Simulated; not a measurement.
# Cr3Rh: magnetic states

This session on Cr3Rh sets out to relax the cell, then find which magnetic order is lowest.

Program: an electronic-structure code. Level of theory: DFT PBE, scalar-relativistic, plane waves, PAW for the base; runs at other levels say so in their headings and inputs. These are calculated values, not measurements.

**1. Starting point**

It takes space group Pm-3m (No. 221, cubic). The conventional cell has a = 3.678 Å, b = 3.678 Å, c = 3.678 Å, α = 90.00°, β = 90.00°, γ = 90.00°. Around Cr (site symmetry 4/mmm) lie 8 Cr at 2.60 Å and 4 Rh at 2.60 Å. Around Rh (site symmetry m-3m) lie 12 Cr at 2.60 Å.

Coordinates:

```
CELL_PARAMETERS angstrom
3.67828 0.00000 0.00000
0.00000 3.67828 0.00000
0.00000 0.00000 3.67828
ATOMIC_POSITIONS crystal
Cr 0.00000 0.50000 0.50000
Cr 0.50000 0.00000 0.50000
Cr 0.50000 0.50000 0.00000
Rh 0.00000 0.00000 0.00000
```

The structure is invented: a known structure type filled with these elements, not a reported compound.

**2. Quick check of gap, pressure and forces**

input.yaml reads:

```yaml
crystal:
  lattice:
    - [3.6782848764, 0.0, 0.0]
    - [0.0, 3.6782848764, 0.0]
    - [0.0, 0.0, 3.6782848764]
  atoms:
    - { symbol: Cr, position: [0.0, 0.5, 0.5], spin: 3.0 }
    - { symbol: Cr, position: [0.5, 0.0, 0.5], spin: 3.0 }
    - { symbol: Cr, position: [0.5, 0.5, 0.0], spin: 3.0 }
    - { symbol: Rh, position: [0.0, 0.0, 0.0] }
basis:
  ecutwfc: 420
kpoints:
  mp_grid: { grid: [6, 6, 6] }
hamiltonian:
  xc: pbe
scf:
  occupations: { method: gaussian, width: 0.1 }
  lower_state_search: "off"
output:
  forces: true
  stress: true
  eigenvalues: true
  populations: true
magnetization:
  spin_polarized: true
```

Launch:

```
$ dft run input.yaml --threads 1 --pin off --max-ram 2560MiB --backend cpu --events-out ev --progress --plain --runs-dir out
```

The log of the run (excerpt; [...] marks lines left out):

```text
[...]
SCF converged after 17 iterations
Magnetization: 0.0000 μB (29.5000 up, 29.5000 down)
Absolute magnetization: 0.0000 μB (∫|ρ↑−ρ↓|, with the PAW one-centre terms)
Spin contamination: 0.0000 ħ² per cell (⟨S²⟩ above its minimum at these occupations)
Per-site moments (μB) at R_I (Å): [(2.3892874336836862e-6, 1.0728878239358242), (2.3892874333362405e-6, 1.0728878239358242), (2.38928743350174e-6, 1.0728878239358242), (-3.7742611402205107e-7, 1.0728878239358242)]
Free energy (F): -16535.551212 eV
[...]
E sigma→0 (E₀):  -16535.541341 eV
Entropy (-TS):   -0.019742 eV (-4.936 meV/atom)
Fermi energy:    19.540138 eV
[...]
--- Forces (eV/Å), atoms counted from 1 ---
  atom   1  Cr     0.00000000     0.00000000    -0.00000000
  atom   2  Cr     0.00000000    -0.00000000     0.00000000
  atom   3  Cr     0.00000000     0.00000000     0.00000000
  atom   4  Rh    -0.00000000     0.00000000     0.00000000
[...]
--- Stress (GPa, compression-positive) ---
       -1.289417      -0.000000       0.000000
        0.000000      -1.289417       0.000000
        0.000000       0.000000      -1.289417
  P = ⅓ Tr σ = -1.2894 GPa (-12.894 kbar)
--- Band table (eV; the first three rows and the last of 40) ---
[...]
--- Löwdin populations: 4 sites ---
  site symbol       q [e]    m [muB]
     0     Cr     13.8963     0.0000
     1     Cr     13.8963     0.0000
     2     Cr     13.8963     0.0000
     3     Rh     16.8976    -0.0000
  spilling = 0.007005 (of n_electrons = 59.000000)
```

It took 10 s on 1 thread of Arm Neoverse V1, shared host; peak memory 0.35 GiB.

By site:

```
atom  Löwdin electrons
 Cr1             13.90
 Cr2             13.90
 Cr3             13.90
 Rh4             16.90
```

The Löwdin counts miss 0.41 of the 59 electrons, which the atomic orbitals do not span, so they are no charges.

The probe gives pressure -1.3 GPa, largest force 0.00 eV/Å, gap on this mesh none (metal). By this gap the next run takes a mesh of 12×12×12.

**3. Full relaxation**

input.yaml reads:

```yaml
crystal:
  lattice:
    - [3.6782848764, 0.0, 0.0]
    - [0.0, 3.6782848764, 0.0]
    - [0.0, 0.0, 3.6782848764]
  atoms:
    - { symbol: Cr, position: [0.0, 0.5, 0.5] }
    - { symbol: Cr, position: [0.5, 0.0, 0.5] }
    - { symbol: Cr, position: [0.5, 0.5, 0.0] }
    - { symbol: Rh, position: [0.0, 0.0, 0.0] }
basis:
  ecutwfc: 420
kpoints:
  mp_grid: { grid: [12, 12, 12] }
hamiltonian:
  xc: pbe
scf:
  occupations: { method: gaussian, width: 0.1 }
output:
  forces: true
  stress: true
  eigenvalues: true
relax:
  adjacent_minimum: "off"
  f_tol: 0.01
  max_steps: 80
  cell: { stress_tol: 0.05 }
```

Launch:

```
$ dft run input.yaml --threads 1 --pin off --max-ram 2560MiB --backend cpu --events-out ev --progress --plain --runs-dir out
```

The log of the run:

```text
Warning: RAYON_NUM_THREADS=1 ignored (pool sized by the plan → 1); use --threads N
Engine: dft, aarch64-unknown-linux-gnu
Pseudopotentials: kind: paw
Pseudopotential: Cr, paw, valence charge 14, recommended cutoff 420 eV (normal), Cr.paw
Pseudopotential: Rh, paw, valence charge 17, recommended cutoff 420 eV (normal), Rh.paw
Functional definition: PBE
  parameter kappa = 0.804
  parameter beta = 0.06672455060314922
  exchange = pbe_x(kappa = kappa, mu = beta*pi^2/3)
  correlation = pbe_c(beta = beta)
Crystal: 4 atoms, lattice volume = 49.766 Å³
Basis set: ecut = 420 eV, 949 PW (Γ), exchange–correlation on 50×50×50 points (8 copies of the dense FFT grid, shifted against one another)
Bands: 36, of which v1, the nominal top of the filled ones, is band 30 counted from 1 (29 counted from 0)
Symmetry: 48 space group operations
Space group: Pm-3m (ITA 221), of the structure as read, at distance tolerance 3.7e-5 Å
k-points: 84 of 1728
Non-local potential: Cr, projectors of the file, l = 0: 3, l = 1: 2, l = 2: 3, l = 3: 1
Non-local potential: Rh, projectors of the file, l = 0: 3, l = 1: 2, l = 2: 2, l = 3: 1
PAW form: soft (Blöchl's): semilocal exchange-correlation on the pseudo side does not see the compensation charge
PAW one-centre angular grid: Cr, 590 points (default); XC on 64 Gauss nodes
PAW one-centre angular grid: Rh, 590 points (default); XC on 64 Gauss nodes
Initial density: superposition of atomic densities (neutral atoms: chi_scale 0, normalization atom), corrected by the library's trained network
Initial wavefunctions: pseudopotential atomic-orbital guess
Functional: x = pbe(κ = 0.804, μ = 0.2195149727645171), c = pbe(β = 0.06672455060314922)
SCF iter   1: F=—  HF=-16535.525485 eV  |F-HF|=—  |Δ(HF+E_count)|=         —  Δρ=5.11e-3  dr2=6.58e-3  ethr=1.77e-3  ⟨swp⟩=3.3  Hψ=8830  notcnv=0
preconditioner: auto → Kerker (q_TF=auto, 2.807 Å⁻¹)  [metal: Δε(μ)=0.025 eV  Ē_g=3.638 eV  σ=0.100 eV  W_gap=0.14  n_scr=18 (ndim 8)  ℏωp=27.4 eV  f_vac=0.000  D(μ)=5.98/eV (n_scr^D=80)]
SCF iter   2: F=—  HF=-16535.526435 eV  |F-HF|=—  |Δ(HF+E_count)|=   9.50e-4  Δρ=2.45e-3  dr2=1.42e-3  ethr=1.12e-5  ⟨swp⟩=2.0  Hψ=4683  notcnv=0
SCF iter   3: F=—  HF=-16535.526443 eV  |F-HF|=—  |Δ(HF+E_count)|=   8.04e-6  Δρ=7.64e-4  dr2=2.52e-4  ethr=2.41e-6  ⟨swp⟩=1.9  Hψ=3071  notcnv=0
SCF iter   4: F=—  HF=-16535.526399 eV  |F-HF|=—  |Δ(HF+E_count)|=   4.45e-5  Δρ=2.14e-4  dr2=3.37e-5  ethr=4.26e-7  ⟨swp⟩=2.0  Hψ=4081  notcnv=0
SCF iter   5: F=—  HF=-16535.526260 eV  |F-HF|=—  |Δ(HF+E_count)|=   1.39e-4  Δρ=4.02e-5  dr2=9.48e-7  ethr=5.72e-8  ⟨swp⟩=2.1  Hψ=3901  notcnv=0
SCF iter   6: F=-16535.526260 eV  HF=-16535.526260 eV  |F-HF|=1.08e-8  |Δ(HF+E_count)|=   1.89e-7  Δρ=1.33e-5  dr2=5.64e-8  ethr=1.69e-10  ⟨swp⟩=4.9  Hψ=11251  notcnv=0
SCF 1 converged in 6 iterations: F = -16535.526260 eV  dr2 = 5.64e-8
relax step   1: F+E_penalty+E_count = -16535.52625967 eV  Δ(F+E_penalty+E_count) = +0.000e0 eV  max|allowed force component| = 4.575e-29 eV/Å  Δτ_max = 0.0000 Å  P = -1.081 GPa  Ω = 49.766 Å³  (6 SCF iters, dr2 threshold 1.00e-7 eV, accepted)
Crystal: 4 atoms, lattice volume = 49.529 Å³
Initial density: handed on by an earlier stage of this run
Initial wavefunctions: those handed on with the density
iter 1 solved again at ethr=1.77e-6 eV; its pass at ethr=3.10e-3 eV (dr2=1.05e-3 eV) is discarded
SCF iter   1: F=—  HF=-16535.527339 eV  |F-HF|=—  |Δ(HF+E_count)|=         —  Δρ=1.10e-3  dr2=1.02e-3  ethr=1.77e-6  ⟨swp⟩=2.0  Hψ=10373  notcnv=0
preconditioner: auto → Kerker (q_TF=auto, 2.809 Å⁻¹)  [metal: Δε(μ)=0.006 eV  Ē_g=3.667 eV  σ=0.100 eV  W_gap=0.03  n_scr=18 (ndim 8)  ℏωp=27.4 eV  f_vac=0.000  D(μ)=5.95/eV (n_scr^D=80)]
SCF iter   2: F=—  HF=-16535.527252 eV  |F-HF|=—  |Δ(HF+E_count)|=   8.69e-5  Δρ=4.77e-4  dr2=2.05e-4  ethr=1.73e-6  ⟨swp⟩=1.3  Hψ=3046  notcnv=0
SCF iter   3: F=—  HF=-16535.527115 eV  |F-HF|=—  |Δ(HF+E_count)|=   1.37e-4  Δρ=1.09e-4  dr2=6.01e-6  ethr=3.48e-7  ⟨swp⟩=1.9  Hψ=3337  notcnv=0
SCF iter   4: F=—  HF=-16535.527114 eV  |F-HF|=—  |Δ(HF+E_count)|=   7.81e-7  Δρ=3.97e-5  dr2=1.03e-6  ethr=1.02e-8  ⟨swp⟩=2.0  Hψ=5062  notcnv=0
iter 5 did not close the SCF: its close was put off for the readings that it lacked (scf_convergence_deferred on its scf_iter line)
SCF iter   5: F=-16535.527114 eV  HF=-16535.527114 eV  |F-HF|=2.60e-8  |Δ(HF+E_count)|=   1.68e-7  Δρ=1.04e-5  dr2=5.75e-8  ethr=1.74e-9  ⟨swp⟩=2.1  Hψ=4057  notcnv=0
SCF iter   6: F=-16535.527114 eV  HF=-16535.527114 eV  |F-HF|=1.07e-9  |Δ(HF+E_count)|=  9.28e-10  Δρ=1.87e-6  dr2=1.93e-9  ethr=9.75e-11  ⟨swp⟩=1.9  Hψ=9186  notcnv=0
SCF 2 converged in 6 iterations: F = -16535.527114 eV  dr2 = 1.93e-9
relax step   2: F+E_penalty+E_count = -16535.52711402 eV  Δ(F+E_penalty+E_count) = -8.544e-4 eV  max|allowed force component| = 2.459e-29 eV/Å  Δτ_max = 0.0000 Å  P = +0.112 GPa  Ω = 49.529 Å³  energy of the carried Pulay correction = +1.323e-4 eV  (6 SCF iters, dr2 threshold 4.00e-7 eV, accepted)
Crystal: 4 atoms, lattice volume = 49.551 Å³
iter 1 solved again at ethr=1.52e-8 eV; its pass at ethr=3.10e-3 eV (dr2=8.96e-6 eV) is discarded
SCF iter   1: F=—  HF=-16535.527225 eV  |F-HF|=—  |Δ(HF+E_count)|=         —  Δρ=1.03e-4  dr2=8.84e-6  ethr=1.52e-8  ⟨swp⟩=2.0  Hψ=10321  notcnv=0
preconditioner: auto → Kerker (q_TF=auto, 2.809 Å⁻¹)  [metal: Δε(μ)=0.006 eV  Ē_g=3.666 eV  σ=0.100 eV  W_gap=0.03  n_scr=18 (ndim 8)  ℏωp=27.4 eV  f_vac=0.000  D(μ)=5.94/eV (n_scr^D=80)]
SCF iter   2: F=—  HF=-16535.527109 eV  |F-HF|=—  |Δ(HF+E_count)|=   1.15e-4  Δρ=4.50e-5  dr2=1.81e-6  ethr=1.50e-8  ⟨swp⟩=1.3  Hψ=3046  notcnv=0
SCF iter   3: F=—  HF=-16535.527109 eV  |F-HF|=—  |Δ(HF+E_count)|=   1.47e-7  Δρ=1.00e-5  dr2=4.87e-8  ethr=3.07e-9  ⟨swp⟩=1.9  Hψ=3338  notcnv=0
iter 4 did not close the SCF: its close was put off for the readings that it lacked (scf_convergence_deferred on its scf_iter line)
SCF iter   4: F=-16535.527109 eV  HF=-16535.527109 eV  |F-HF|=8.79e-9  |Δ(HF+E_count)|=   6.01e-9  Δρ=3.80e-6  dr2=9.37e-9  ethr=8.26e-11  ⟨swp⟩=2.0  Hψ=5105  notcnv=0
iter 5 did not close the SCF: its close was put off for the readings that it lacked (scf_convergence_deferred on its scf_iter line)
SCF iter   5: F=-16535.527109 eV  HF=-16535.527109 eV  |F-HF|=2.58e-10  |Δ(HF+E_count)|=   1.52e-9  Δρ=9.38e-7  dr2=5.23e-10  ethr=1.59e-11  ⟨swp⟩=2.1  Hψ=4059  notcnv=0
SCF iter   6: F=-16535.527109 eV  HF=-16535.527109 eV  |F-HF|=1.46e-11  |Δ(HF+E_count)|=  1.46e-11  Δρ=1.87e-7  dr2=1.54e-11  ethr=1.00e-12  ⟨swp⟩=1.0  Hψ=8841  notcnv=0
SCF 3 converged in 6 iterations: F = -16535.527109 eV  dr2 = 1.54e-11
relax step   3: F+E_penalty+E_count = -16535.52710933 eV  Δ(F+E_penalty+E_count) = +4.689e-6 eV  max|allowed force component| = 2.275e-29 eV/Å  Δτ_max = 0.0000 Å  P = -0.001 GPa  Ω = 49.551 Å³  energy of the carried Pulay correction = +1.199e-4 eV  (6 SCF iters, dr2 threshold 3.14e-8 eV, accepted)
Initial wavefunctions: pseudopotential atomic-orbital guess (no wavefunctions were taken with the density)
iter 1 solved again at ethr=1.13e-8 eV; its pass at ethr=3.10e-3 eV (dr2=6.70e-6 eV) is discarded
SCF iter   1: F=—  HF=-16535.527115 eV  |F-HF|=—  |Δ(HF+E_count)|=         —  Δρ=7.77e-6  dr2=4.81e-9  ethr=1.13e-8  ⟨swp⟩=3.2  Hψ=17454  notcnv=0
SCF iter   2: F=—  HF=-16535.527000 eV  |F-HF|=—  |Δ(HF+E_count)|=   1.16e-4  Δρ=4.26e-6  dr2=1.33e-9  ethr=8.15e-12  ⟨swp⟩=2.2  Hψ=5572  notcnv=0
SCF iter   3: F=—  HF=-16535.527000 eV  |F-HF|=—  |Δ(HF+E_count)|=   1.36e-9  Δρ=8.05e-7  dr2=8.14e-11  ethr=2.25e-12  ⟨swp⟩=2.0  Hψ=4911  notcnv=0
iter 4 did not close the SCF: its close was put off for the readings that it lacked (scf_convergence_deferred on its scf_iter line)
SCF iter   4: F=-16535.527000 eV  HF=-16535.527000 eV  |F-HF|=0.00e0  |Δ(HF+E_count)|=  5.82e-11  Δρ=1.27e-7  dr2=2.06e-12  ethr=1.00e-12  ⟨swp⟩=1.0  Hψ=3024  notcnv=0
iter 5 did not close the SCF: its close was put off for the readings that it lacked (scf_convergence_deferred on its scf_iter line)
SCF iter   5: F=-16535.527000 eV  HF=-16535.527000 eV  |F-HF|=0.00e0  |Δ(HF+E_count)|=  3.64e-12  Δρ=3.15e-8  dr2=2.46e-13  ethr=1.00e-12  ⟨swp⟩=1.0  Hψ=3024  notcnv=0
iter 6 did not close the SCF: its close was put off for the readings that it lacked (scf_convergence_deferred on its scf_iter line)
SCF iter   6: F=-16535.527000 eV  HF=-16535.527000 eV  |F-HF|=3.64e-12  |Δ(HF+E_count)|=    0.00e0  Δρ=1.51e-8  dr2=1.16e-13  ethr=1.00e-12  ⟨swp⟩=1.0  Hψ=3024  notcnv=0
iter 7 did not close the SCF: its close was put off for the readings that it lacked (scf_convergence_deferred on its scf_iter line)
SCF iter   7: F=-16535.527000 eV  HF=-16535.527000 eV  |F-HF|=0.00e0  |Δ(HF+E_count)|=  3.64e-12  Δρ=4.91e-9  dr2=1.17e-14  ethr=1.00e-12  ⟨swp⟩=1.0  Hψ=3024  notcnv=0
SCF iter   8: F=-16535.527000 eV  HF=-16535.527000 eV  |F-HF|=0.00e0  |Δ(HF+E_count)|=    0.00e0  Δρ=1.99e-9  dr2=1.70e-15  ethr=1.00e-12  ⟨swp⟩=1.0  Hψ=6384  notcnv=0
SCF 4 converged in 8 iterations: F = -16535.527000 eV  dr2 = 1.70e-15
relax step   4: F+E_penalty+E_count = -16535.52699983 eV  Δ(F+E_penalty+E_count) = +1.095e-4 eV  max|allowed force component| = 1.338e-29 eV/Å  Δτ_max = 0.0000 Å  P = -0.003 GPa  Ω = 49.551 Å³  stress off target by 2.63e-3 GPa  SCF on the basis re-selected at this cell (its energy is not comparable with the rows above)  (8 SCF iters)
basis re-selected at this cell: Δ(F+E_penalty+E_count) = +1.095e-4 eV, ΔP = -0.002 GPa vs the last step (what re-selecting the basis moved, of the pressure what is left beyond the Pulay correction that the steps carried, after the strain that the cell walked since its last selection, with what the two solves' SCF thresholds leave and, on support functions, any second-order correction that the steps lacked; it is no measure of the basis error at this ecutwfc). This SCF's stress stands 2.63e-3 GPa from its target on what of the cell is left free (relax.cell.stress_tol is 5.00e-2 GPa) and its largest allowed force component is 1.34e-29 eV/Å (relax.f_tol is 1.00e-2 eV/Å): within both
SCF converged after 8 iterations
Free energy (F): -16535.527000 eV
Harris-Foulkes:  -16535.527000 eV  (|F-HF|=0.00e0)
Internal energy: -16535.497297 eV  (E = F + TS)
E sigma→0 (E₀):  -16535.512149 eV
Entropy (-TS):   -0.029702 eV (-7.426 meV/atom)
Fermi energy:    19.633545 eV
--- Per-component energies (eV) ---
  E_band       = -546.310657
  E_kinetic    = 1602.644209
  E_local      = -5191.018857  (includes V_loc(G=0)·N_el)
  E_nonlocal   = 589.025189
  E_hartree    = 2127.653465
  E_xc         = -642.147907
  E_vxc        = -814.760232  (∫ρ·V_xc dr)
  E_paw        = -7170.599351  (= ΣΔE_a)
  E_vpaw       = -987.509871  (= ΣTr[D̂ρ^β])
  E_aug_tail   = 0.001976  (compensation charges beyond the density's cutoff)
  E_ewald      = -7851.056020
  E_smearing   = -0.029702  (= −TS)
  E_closure    = -0.000000  (closes the sum)
  Σ components = -16535.527000   (vs F -16535.527000, Δ=0.00e0)
--- Forces (eV/Å), atoms counted from 1 ---
  atom   1  Cr     0.00000000     0.00000000     0.00000000
  atom   2  Cr     0.00000000    -0.00000000     0.00000000
  atom   3  Cr    -0.00000000     0.00000000     0.00000000
  atom   4  Rh     0.00000000    -0.00000000    -0.00000000
  max |Σ_I F_I| component: 1.74e-29 eV/Å
--- Stress (GPa, compression-positive) ---
       -0.002634       0.000000       0.000000
        0.000000      -0.002634      -0.000000
        0.000000      -0.000000      -0.002634
  P = ⅓ Tr σ = -0.0026 GPa (-0.026 kbar)
--- Band table (eV; the first three rows and the last of 84) ---
  k-point 0: bands = ["-59.1226", "-51.9285", "-51.7830", "-51.7830", "-27.0373", "-27.0373", "-27.0373", "-23.4257", "-23.4257", "-23.4257", "-23.1745", "-23.1745", "-23.1745", "-22.9324", "-22.9324", "-22.9324", "11.9035", "14.2558", "14.2558", "15.2352", "15.2352", "15.2352", "15.6010", "18.5804", "18.5804", "18.5804", "20.2845", "20.2845", "21.6695", "21.6695", "21.8371", "21.8473", "21.8473", "21.8473", "22.2234", "22.2234"]
  k-point 1: bands = ["-59.1225", "-51.9264", "-51.7852", "-51.7830", "-27.0367", "-27.0366", "-27.0366", "-23.4217", "-23.4217", "-23.4196", "-23.1760", "-23.1760", "-23.1752", "-22.9419", "-22.9361", "-22.9361", "11.9975", "14.3076", "14.3163", "15.2684", "15.2830", "15.2830", "15.6502", "18.5269", "18.6128", "18.6128", "20.2150", "20.3015", "21.3890", "21.3890", "21.5911", "21.6303", "21.7860", "21.8471", "22.0069", "22.0069"]
  k-point 2: bands = ["-59.1224", "-51.9201", "-51.7917", "-51.7829", "-27.0351", "-27.0347", "-27.0347", "-23.4104", "-23.4104", "-23.4016", "-23.1806", "-23.1806", "-23.1772", "-22.9691", "-22.9463", "-22.9463", "12.2736", "14.4543", "14.4855", "15.3643", "15.4240", "15.4240", "15.7925", "18.3760", "18.7028", "18.7028", "20.0069", "20.3504", "20.5730", "20.5730", "21.3614", "21.4815", "21.6788", "21.7370", "21.7370", "21.8466"]
  k-point 83: bands = ["-59.1205", "-51.8309", "-51.8309", "-51.8309", "-27.0579", "-27.0579", "-27.0579", "-23.5618", "-23.4015", "-23.4015", "-23.4015", "-23.0085", "-23.0085", "-23.0085", "-22.9164", "-22.9164", "14.5900", "14.5900", "14.5900", "15.5301", "17.1651", "17.1651", "18.4318", "18.4318", "18.4318", "18.9601", "18.9601", "18.9601", "20.2198", "20.3652", "20.3652", "20.3652", "21.5891", "21.5891", "21.6306", "21.6306"]
--- Relaxed structure (3 steps of the walk, 3 accepted, 1 SCFs on fresh bases) ---
  F+E_penalty+E_count = -16535.52699983 eV   max|allowed force component| = 1.338e-29 eV/Å   (the final SCF, on the basis selected at the relaxed cell)
  cell:  # Å, volume = 49.5510 Å³
    - [3.6729709808917494, 2.246918268451775e-34, -3.209883240645393e-35]
    - [1.2839532962581572e-34, 3.6729709808917494, 3.209883240645393e-35]
    - [-3.209883240645393e-35, 3.209883240645393e-35, 3.6729709808917494]
  atoms:
    - { symbol: Cr, position: [1.3635274950975817e-37, 0.5, 0.5] }
    - { symbol: Cr, position: [0.5, 5.96543278913817e-38, 0.5] }
    - { symbol: Cr, position: [0.5, 0.5, 9.374251528549371e-38] }
    - { symbol: Rh, position: [1.7725857435192082e-36, -2.556614052937472e-38, -1.7896298372360478e-37] }
```

Wall time 37 s (1 thread of Arm Neoverse V1, shared host); peak memory 0.41 GiB.

The steps of the relaxation:

```
step  energy from step 1 (eV/cell)  largest force component (eV/Å)  pressure (GPa)  volume (Å³)
   1                        0.0000                          0.0000           -1.08        49.77
   2                       -0.0009                          0.0000            0.11        49.53
   3                       -0.0008                          0.0000            0.00        49.55
   4                       -0.0007                          0.0000            0.00        49.55
```

Step 1 is the start. Step 4 repeats the geometry before it on a plane-wave basis chosen anew for that cell, so its energy need not be comparable with the rows above.

|  | before | after | change |
| --- | --- | --- | --- |
| a (Å) | 3.678 | 3.673 | -0.1 % |
| b (Å) | 3.678 | 3.673 | -0.1 % |
| c (Å) | 3.678 | 3.673 | -0.1 % |
| volume (Å³/atom) | 12.44 | 12.39 | -0.4 % |
| shortest distance (Å) | 2.601 | 2.597 | -0.1 % |
| space group (0.01 Å) | Pm-3m | Pm-3m | same |

Forces and stress were held to the start's 48 operations: a distortion of lower symmetry was not tested.

(Part 1 of 2 ends here.)
